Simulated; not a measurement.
**CHClNSn radical: an energy map over two coordinates**

A grid of calculations on CHClNSn, SMILES N#[C][SnH][Cl], spin multiplicity 2, to see where the energy is lowest and how it rises around there.

Program: an electronic-structure code. Level of theory: UHF/def2-SVP. These are calculated values, not measurements.

## 1. Starting geometry

SMILES `N#[C][SnH][Cl]`, 5 atoms, charge 0, spin multiplicity 2.

Atoms are counted from 1 here; the program's logs count them from 0.

Bond lengths: N1–C2 1.176 Å, C2–Sn3 2.157 Å, Sn3–Cl4 2.380 Å, Sn3–H5 1.755 Å. Angles: N1–C2–Sn3 175.5°, C2–Sn3–Cl4 103.9°, C2–Sn3–H5 105.8°, Cl4–Sn3–H5 107.6°.

Coordinates:

```xyz
5

N     1.3218   -1.4868    1.5258
C     0.8309   -0.7962    0.7099
Sn    0.0626    0.4334   -0.8875
Cl   -2.1896   -0.2934   -1.1364
H     0.0243    2.0695   -0.2531
```

This geometry comes from a loose relaxation at PBE in a small basis, which is not shown.

## 2. Relaxing the molecule

Contents of input.yaml:

```yaml
crystal:
  periodic: [false, false, false]
  atoms:
    - { symbol: "N", position_ang: [1.321758, -1.486771, 1.525848] }
    - { symbol: C, position_ang: [0.830898, -0.796159, 0.709861] }
    - { symbol: Sn, position_ang: [0.062577, 0.433371, -0.887484] }
    - { symbol: Cl, position_ang: [-2.189563, -0.293442, -1.136387] }
    - { symbol: H, position_ang: [0.02433, 2.069501, -0.253138] }
magnetization:
  spin_polarized: true
  initial_magnetization: 1
basis:
  gaussian: { orbitals: def2-SVP }
hamiltonian:
  xc: hf
output:
  forces: true
relax:
  f_tol: 0.003
  max_steps: 120
```

The run is started by

```
$ dft run input.yaml --threads 1 --pin off --max-ram 2560MiB --backend cpu --events-out ev --progress --plain --runs-dir out
```

The program printed:

```text
Warning: RAYON_NUM_THREADS=1 ignored (pool sized by the plan → 1); use --threads N
The last accepted step is kept in <dir> (removed where the run ends without a failure and the disk answers)
Engine: dft, aarch64-unknown-linux-gnu
Functional definition: HF
  exchange = exact_x
  correlation = 0
920 factors; integrals over basis functions are off by at most 3.4e-4 eV
mean field evaluation 1: about -20827.7601 eV, gradient 2.2e1 eV
mean field evaluation 2: about -20827.7654 eV, gradient 2.2e1 eV
mean field evaluation 4: about -20831.0299 eV, gradient 3.0e0 eV
mean field evaluation 8: about -20831.1452 eV, gradient 1.5e-1 eV
mean field evaluation 16: about -20831.1482 eV, gradient 2.2e-5 eV
mean field evaluation 32: about -20830.1516 eV, gradient 4.7e0 eV
mean field evaluation 64: about -20816.3446 eV, gradient 1.1e1 eV
mean field -20831.14823547 eV, -765.5305777941 hartree, gradient 1.1e-5 eV, S^2 0.784146; 1 other end points of the search recorded, 0 dependent functions left out
the calculation of the forces begins
reference -20831.14823547 eV, -765.5305777941 hartree; 27, 26 occupied and 50, 51 virtual orbitals, 920 factors
relax step   1: F+E_penalty+E_count = -20831.14823547 eV  Δ(F+E_penalty+E_count) = +0.000e0 eV  max|allowed force component| = 3.335e0 eV/Å  Δτ_max = 0.0000 Å  (139 SCF iters, accepted)
these checks for a lower state are left out or cut short: starts, cluster_reference, orbital_swaps, neighbouring_geometries, increment
920 factors; integrals over basis functions are off by at most 4.0e-4 eV
mean field -20831.25687268 eV, -765.5345701378 hartree, gradient 1.3e-5 eV, S^2 0.757577; 0 other end points of the search recorded, 0 dependent functions left out
the calculation of the forces begins
reference -20831.25687268 eV, -765.5345701378 hartree; 27, 26 occupied and 50, 51 virtual orbitals, 920 factors
relax step   2: F+E_penalty+E_count = -20831.25687268 eV  Δ(F+E_penalty+E_count) = -1.086e-1 eV  max|allowed force component| = 5.174e-1 eV/Å  Δτ_max = 0.0731 Å  (56 SCF iters, accepted)
these checks for a lower state are left out or cut short: starts, cluster_reference, orbital_swaps, neighbouring_geometries, increment
920 factors; integrals over basis functions are off by at most 3.8e-4 eV
mean field -20831.27268181 eV, -765.5351511126 hartree, gradient 1.3e-5 eV, S^2 0.758541; 0 other end points of the search recorded, 0 dependent functions left out
the calculation of the forces begins
reference -20831.27268181 eV, -765.5351511126 hartree; 27, 26 occupied and 50, 51 virtual orbitals, 920 factors
relax step   3: F+E_penalty+E_count = -20831.27268181 eV  Δ(F+E_penalty+E_count) = -1.581e-2 eV  max|allowed force component| = 7.411e-2 eV/Å  Δτ_max = 0.0332 Å  (44 SCF iters, accepted)
these checks for a lower state are left out or cut short: starts, cluster_reference, orbital_swaps, neighbouring_geometries, increment
920 factors; integrals over basis functions are off by at most 3.8e-4 eV
mean field -20831.27293227 eV, -765.5351603169 hartree, gradient 1.1e-5 eV, S^2 0.758404; 0 other end points of the search recorded, 0 dependent functions left out
the calculation of the forces begins
reference -20831.27293227 eV, -765.5351603169 hartree; 27, 26 occupied and 50, 51 virtual orbitals, 920 factors
relax step   4: F+E_penalty+E_count = -20831.27293227 eV  Δ(F+E_penalty+E_count) = -2.505e-4 eV  max|allowed force component| = 1.021e-2 eV/Å  Δτ_max = 0.0041 Å  (48 SCF iters, accepted)
these checks for a lower state are left out or cut short: starts, cluster_reference, orbital_swaps, neighbouring_geometries, increment
920 factors; integrals over basis functions are off by at most 3.8e-4 eV
mean field evaluation 96: about -20831.2730 eV, gradient 1.6e-4 eV
mean field -20831.27299920 eV, -765.5351627766 hartree, gradient 1.1e-5 eV, S^2 0.758322; 0 other end points of the search recorded, 0 dependent functions left out
the calculation of the forces begins
reference -20831.27299920 eV, -765.5351627766 hartree; 27, 26 occupied and 50, 51 virtual orbitals, 920 factors
relax step   5: F+E_penalty+E_count = -20831.27299920 eV  Δ(F+E_penalty+E_count) = -6.693e-5 eV  max|allowed force component| = 1.227e-2 eV/Å  Δτ_max = 0.0033 Å  (48 SCF iters, accepted)
these checks for a lower state are left out or cut short: starts, cluster_reference, orbital_swaps, neighbouring_geometries, increment
920 factors; integrals over basis functions are off by at most 3.8e-4 eV
mean field -20831.27302730 eV, -765.5351638094 hartree, gradient 1.4e-5 eV, S^2 0.758229; 0 other end points of the search recorded, 0 dependent functions left out
the calculation of the forces begins
reference -20831.27302730 eV, -765.5351638094 hartree; 27, 26 occupied and 50, 51 virtual orbitals, 920 factors
relax step   6: F+E_penalty+E_count = -20831.27302730 eV  Δ(F+E_penalty+E_count) = -2.810e-5 eV  max|allowed force component| = 3.733e-3 eV/Å  Δτ_max = 0.0032 Å  (47 SCF iters, accepted)
these checks for a lower state are left out or cut short: starts, cluster_reference, orbital_swaps, neighbouring_geometries, increment
920 factors; integrals over basis functions are off by at most 3.8e-4 eV
mean field -20831.27302780 eV, -765.5351638275 hartree, gradient 2.8e-5 eV, S^2 0.758228; 0 other end points of the search recorded, 0 dependent functions left out
the calculation of the forces begins
reference -20831.27302780 eV, -765.5351638275 hartree; 27, 26 occupied and 50, 51 virtual orbitals, 920 factors
relax step   7: F+E_penalty+E_count = -20831.27302780 eV  Δ(F+E_penalty+E_count) = -4.928e-7 eV  max|allowed force component| = 6.466e-4 eV/Å  Δτ_max = 0.0003 Å  (28 SCF iters, accepted)
920 factors; integrals over basis functions are off by at most 3.8e-4 eV
mean field evaluation 128: about -20831.0142 eV, gradient 1.7e0 eV
mean field evaluation 160: about -20826.7612 eV, gradient 5.4e0 eV
mean field -20831.27302780 eV, -765.5351638275 hartree, gradient 2.8e-5 eV, S^2 0.758228; 2 other end points of the search recorded, 0 dependent functions left out
the calculation of the forces begins
reference -20831.27302780 eV, -765.5351638275 hartree; 27, 26 occupied and 50, 51 virtual orbitals, 920 factors
Total energy: -20831.27302780 eV, -765.5351638275 hartree
Atom 0 at     1.315551    -1.462520     1.504373 Å, force     0.000102    -0.000647     0.000613 eV/Å
Atom 1 at     0.833971    -0.802501     0.712285 Å, force    -0.000145     0.000359    -0.000645 eV/Å
Atom 2 at     0.045038     0.435856    -0.851643 Å, force    -0.000090     0.000220     0.000077 eV/Å
Atom 3 at    -2.173707    -0.283518    -1.142527 Å, force     0.000264    -0.000058     0.000188 eV/Å
Atom 4 at     0.029147     2.039184    -0.263788 Å, force    -0.000131     0.000125    -0.000232 eV/Å
Dipole moment:     0.167804     0.652639    -0.627710 e Å
```

Wall time 25 s (1 thread of Arm Neoverse V2, shared host); peak memory 0.2 GiB.

Step by step:

```
step  energy from step 1 (eV)  largest force component (eV/Å)
   1                   0.0000                          3.3353
   2                  -0.1086                          0.5174
   3                  -0.1244                          0.0741
   4                  -0.1247                          0.0102
   5                  -0.1248                          0.0123
   6                  -0.1248                          0.0037
   7                  -0.1248                          0.0006
```

Close pairs (by a distance rule), those that changed most:

```
   bond  before (Å)  after (Å)  change (Å)
 Sn3–H5       1.755      1.708      -0.047
  N1–C2       1.176      1.138      -0.038
Sn3–Cl4       2.380      2.351      -0.029
 C2–Sn3       2.157      2.145      -0.012
```

## 3. The grid

The axes are (1) umbrella angle at Sn3 (between each of its bonds and their common axis; 90 is planar): 15 values from 56.2 to 123.8 °; (2) change of the bonds Sn3–C2, Sn3–Cl4, Sn3–H5, all alike: 15 values from −0.227 to 0.352 Å.

Nothing else is relaxed (all other coordinates rigid). Energies count from the relaxed molecule at the same level. Points are written as (first, second).

Of the runs on the grid, 3 are shown in the steps below; the others differ only in the two coordinates.

## 4. Grid point (114.2°, 0.021 Å)

Contents of input.yaml:

```yaml
crystal:
  periodic: [false, false, false]
  atoms:
    - { symbol: "N", position_ang: [1.225566, -1.431283, 1.603398] }
    - { symbol: C, position_ang: [0.776929, -0.785107, 0.781126] }
    - { symbol: Sn, position_ang: [0.045038, 0.435856, -0.851643] }
    - { symbol: Cl, position_ang: [-2.210548, -0.268773, -1.051486] }
    - { symbol: H, position_ang: [-0.011443, 2.037054, -0.202313] }
magnetization:
  spin_polarized: true
  initial_magnetization: 1
basis:
  gaussian: { orbitals: def2-SVP }
hamiltonian:
  xc: hf
output:
  forces: true
```

The run is started by

```
$ dft run input.yaml --threads 1 --pin off --max-ram 2560MiB --backend cpu --events-out ev --progress --plain --runs-dir out
```

The program printed:

```text
Warning: RAYON_NUM_THREADS=1 ignored (pool sized by the plan → 1); use --threads N
[... 4 set-up lines as earlier in the session ...]
839 factors; integrals over basis functions are off by at most 4.5e-4 eV
mean field evaluation 1: about -20827.8652 eV, gradient 2.2e1 eV
mean field evaluation 2: about -20827.8789 eV, gradient 2.2e1 eV
mean field evaluation 4: about -20831.1432 eV, gradient 2.9e0 eV
mean field evaluation 8: about -20831.2465 eV, gradient 1.4e-1 eV
mean field evaluation 16: about -20830.7690 eV, gradient 2.5e0 eV
mean field evaluation 32: about -20819.4999 eV, gradient 2.4e1 eV
mean field -20831.24708297 eV, -765.5342103727 hartree, gradient 2.5e-5 eV, S^2 0.759050; 0 other end points of the search recorded, 0 dependent functions left out
the calculation of the forces begins
reference -20831.24708297 eV, -765.5342103727 hartree; 27, 26 occupied and 50, 51 virtual orbitals, 839 factors
Total energy: -20831.24708297 eV, -765.5342103727 hartree
Atom 0 at     1.225566    -1.431283     1.603398 Å, force    -0.013203     0.002020     0.026310 eV/Å
Atom 1 at     0.776929    -0.785107     0.781126 Å, force     0.034358     0.090258    -0.295443 eV/Å
Atom 2 at     0.045038     0.435856    -0.851643 Å, force    -0.412728     0.041361     0.585652 eV/Å
Atom 3 at    -2.210548    -0.268773    -1.051486 Å, force     0.287540     0.058806    -0.091432 eV/Å
Atom 4 at    -0.011443     2.037054    -0.202313 Å, force     0.104033    -0.192445    -0.225087 eV/Å
Dipole moment:     0.235669     0.650466    -0.725037 e Å
```

Run time: 2.9 s. Hardware: 1 thread of Arm Neoverse V2, shared host; peak memory 0.17 GiB.

On the map this point reads 2.5 kJ/mol.

## 5. Point (104.5°, 0.310 Å)

Contents of input.yaml:

```yaml
crystal:
  periodic: [false, false, false]
  atoms:
    - { symbol: "N", position_ang: [1.745445, -1.765872, 1.419928] }
    - { symbol: C, position_ang: [1.166481, -1.070145, 0.730209] }
    - { symbol: Sn, position_ang: [0.045038, 0.435856, -0.851643] }
    - { symbol: Cl, position_ang: [-2.379751, -0.443443, -1.504022] }
    - { symbol: H, position_ang: [0.17309, 2.389001, -0.361505] }
magnetization:
  spin_polarized: true
  initial_magnetization: 1
basis:
  gaussian: { orbitals: def2-SVP }
hamiltonian:
  xc: hf
output:
  forces: true
```

The run is started by

```
$ dft run input.yaml --threads 1 --pin off --max-ram 2560MiB --backend cpu --events-out ev --progress --plain --runs-dir out
```

The program printed:

```text
Warning: RAYON_NUM_THREADS=1 ignored (pool sized by the plan → 1); use --threads N
[... 4 set-up lines as earlier in the session ...]
839 factors; integrals over basis functions are off by at most 6.5e-4 eV
mean field evaluation 1: about -20825.5600 eV, gradient 2.4e1 eV
mean field evaluation 2: about -20825.7015 eV, gradient 2.4e1 eV
mean field evaluation 4: about -20829.5363 eV, gradient 3.3e0 eV
mean field evaluation 8: about -20829.7328 eV, gradient 3.1e-1 eV
mean field evaluation 16: about -20828.6555 eV, gradient 5.7e0 eV
mean field evaluation 32: about -20829.6633 eV, gradient 6.7e-1 eV
mean field evaluation 64: about -20827.0704 eV, gradient 4.0e0 eV
mean field -20829.73915714 eV, -765.4787951206 hartree, gradient 2.7e-5 eV, S^2 0.829391; 2 other end points of the search recorded, 0 dependent functions left out
the calculation of the forces begins
reference -20829.73915714 eV, -765.4787951206 hartree; 27, 26 occupied and 50, 51 virtual orbitals, 839 factors
Total energy: -20829.73915714 eV, -765.4787951206 hartree
Atom 0 at     1.745445    -1.765872     1.419928 Å, force     0.165859    -0.175809     0.150906 eV/Å
Atom 1 at     1.166481    -1.070145     0.730209 Å, force    -1.401262     1.627223    -1.387744 eV/Å
Atom 2 at     0.045038     0.435856    -0.851643 Å, force    -0.648277    -0.534769     0.497029 eV/Å
Atom 3 at    -2.379751    -0.443443    -1.504022 Å, force     2.156721     0.819901     0.852272 eV/Å
Atom 4 at     0.173090     2.389001    -0.361505 Å, force    -0.273041    -1.736545    -0.112463 eV/Å
Dipole moment:     0.136507     0.960330    -0.541398 e Å
```

It took 4.1 s on 1 thread of Arm Neoverse V2, shared host; peak memory 0.18 GiB.

Energy on the map's scale: 148 kJ/mol.

## 6. Grid point (109.3°, −0.021 Å)

Contents of input.yaml:

```yaml
crystal:
  periodic: [false, false, false]
  atoms:
    - { symbol: "N", position_ang: [1.40962, -1.492991, 1.395346] }
    - { symbol: C, position_ang: [0.893351, -0.819309, 0.637344] }
    - { symbol: Sn, position_ang: [0.045038, 0.435856, -0.851643] }
    - { symbol: Cl, position_ang: [-2.131657, -0.298199, -1.238716] }
    - { symbol: H, position_ang: [0.071937, 2.039481, -0.329279] }
magnetization:
  spin_polarized: true
  initial_magnetization: 1
basis:
  gaussian: { orbitals: def2-SVP }
hamiltonian:
  xc: hf
output:
  forces: true
```

The run is started by

```
$ dft run input.yaml --threads 1 --pin off --max-ram 2560MiB --backend cpu --events-out ev --progress --plain --runs-dir out
```

The program printed:

```text
Warning: RAYON_NUM_THREADS=1 ignored (pool sized by the plan → 1); use --threads N
[... 4 set-up lines as earlier in the session ...]
839 factors; integrals over basis functions are off by at most 4.5e-4 eV
mean field evaluation 1: about -20827.8832 eV, gradient 2.2e1 eV
mean field evaluation 2: about -20827.8974 eV, gradient 2.2e1 eV
mean field evaluation 4: about -20831.1405 eV, gradient 2.8e0 eV
mean field evaluation 8: about -20831.2431 eV, gradient 1.5e-1 eV
mean field evaluation 16: about -20830.7613 eV, gradient 2.7e0 eV
mean field evaluation 32: about -20830.7707 eV, gradient 2.4e0 eV
mean field -20831.24397761 eV, -765.5340962530 hartree, gradient 2.2e-5 eV, S^2 0.758389; 2 other end points of the search recorded, 0 dependent functions left out
the calculation of the forces begins
reference -20831.24397761 eV, -765.5340962530 hartree; 27, 26 occupied and 50, 51 virtual orbitals, 839 factors
Total energy: -20831.24397761 eV, -765.5340962530 hartree
Atom 0 at     1.409620    -1.492991     1.395346 Å, force     0.018555    -0.008480    -0.021223 eV/Å
Atom 1 at     0.893351    -0.819309     0.637344 Å, force    -0.022486    -0.105997     0.304960 eV/Å
Atom 2 at     0.045038     0.435856    -0.851643 Å, force     0.426544    -0.043269    -0.584594 eV/Å
Atom 3 at    -2.131657    -0.298199    -1.238716 Å, force    -0.323102    -0.075912     0.071039 eV/Å
Atom 4 at     0.071937     2.039481    -0.329279 Å, force    -0.099511     0.233659     0.229818 eV/Å
Dipole moment:     0.094732     0.655822    -0.524846 e Å
```

Run time: 3.7 s. Hardware: 1 thread of Arm Neoverse V2, shared host; peak memory 0.18 GiB.

Energy on the map's scale: 2.8 kJ/mol.

[end of part 1 of 2]
